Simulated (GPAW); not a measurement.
Runs of GPAW 26.7.0 on PtSe. Symmetry: Fm-3m, No. 225, cubic system. Conventional cell: a = 5.597 Å, b = 5.597 Å, c = 5.597 Å, α = 90.00°, β = 90.00°, γ = 90.00°. Around Pt (site symmetry m-3m) lie 6 Se at 2.80 Å. Se (site symmetry m-3m) is surrounded by 6 Pt at 2.80 Å. The cell comes from a database or a generator and needn't be the stable form of this composition.

```csv
level,gap on the mesh (eV),pressure (GPa),relaxed volume (Å³/atom)
BLYP+D3M(BJ),none,-0.1,(a)
BLYP+D3(op),none,-0.1,18.64
BLYP+D3(BJ)+ATM,none,-0.1,18.32
BLYP,none,0.0,19.84
BLYP+D3,none,0.0,(b)
BLYP+D3(BJ),none,-0.1,18.20
```

Alike in all rows: task relaxation of cell and atoms; potentials or basis PAW data sets generated in the run's folder for this functional, pw; no spin polarisation; cell relaxed; k mesh 8 × 8 × 8; cutoff (eV) 600; smearing fermi-dirac 0.05 eV.

**Question.** Fill in the values left out.

**Answer.** (a) 18.19; (b) 18.86.

Caveats: the real-space grid changes only in steps as the cell moves; pairwise dispersion overbinds metals, which lowers pressure and volume (some runs); the volume moved by over 15 % at a fixed basis, so the end points are rough (some runs).

A k mesh can miss the band edges, and the runs leave out spin-orbit coupling on Pt, Se.

A gap of «none» marks a metal or a gap under the smearing width.

Cost: 6 timed runs behind this (inputs of 2 atoms) needed 91 to 97 s of wall time each (median 95 s), on one thread of Arm Neoverse V1. For example: BLYP cell relaxation, 91 s; BLYP+D3(BJ) cell relaxation, 94 s; BLYP+D3 cell relaxation, 97 s. The times give a sense of scale, and aren't a controlled comparison. The hosts were shared with other jobs.
